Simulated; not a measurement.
# Be2B: the cost of one run

Method: DFT PBE, with the methods named in each step.

## (1) The structure to begin with

The structure is cubic, space group Fm-3m (No. 225). The conventional cell has a = 4.574 Å, b = 4.574 Å, c = 4.574 Å, α = 90.00°, β = 90.00°, γ = 90.00°. Be (site symmetry -43m) is surrounded by 4 B at 1.98 Å. B (site symmetry m-3m) has 8 Be at 1.98 Å as nearest neighbours.

Structure file:

```xyz
3
Lattice="0.0000 2.2869 2.2869 2.2869 0.0000 2.2869 2.2869 2.2869 0.0000" Properties=species:S:1:pos:R:3 pbc="T T T"
Be    3.4303    3.4303    3.4303
Be    1.1434    1.1434    1.1434
B     0.0000    0.0000    0.0000
```

Atoms are numbered in the order of the input: Be1, Be2, B3.

## (2) The bond as given, LAPW

Input file input.yaml:

```yaml
crystal:
  lattice:
    - [0.0, 2.2868789639, 2.2868789639]
    - [2.2868789639, 0.0, 2.2868789639]
    - [2.2868789639, 2.2868789639, 0.0]
  atoms:
    - { symbol: Be, position: [0.75, 0.75, 0.75] }
    - { symbol: Be, position: [0.25, 0.25, 0.25] }
    - { symbol: B, position: [0.0, 0.0, 0.0] }
kpoints:
  mp_grid: { grid: [11, 11, 11] }
scf:
  occupations: { method: fermi_dirac, width: 0.05 }
hamiltonian:
  xc: pbe
  pseudopotentials: { kind: all_electron, lapw: { basis_error: 0.001 } }
output:
  forces: true
  stress: true
  eigenvalues: true
  populations: true
```

The run is started by

```console
$ dft run input.yaml --threads 1 --pin off --max-ram 3072MiB --backend cpu --events-out ev --progress --plain --runs-dir out
```

What time and memory should one allow on 1 thread of AMD EPYC 9R45 (Zen 5), shared host?

About 1.3 s, with a peak of 0.28 GiB.
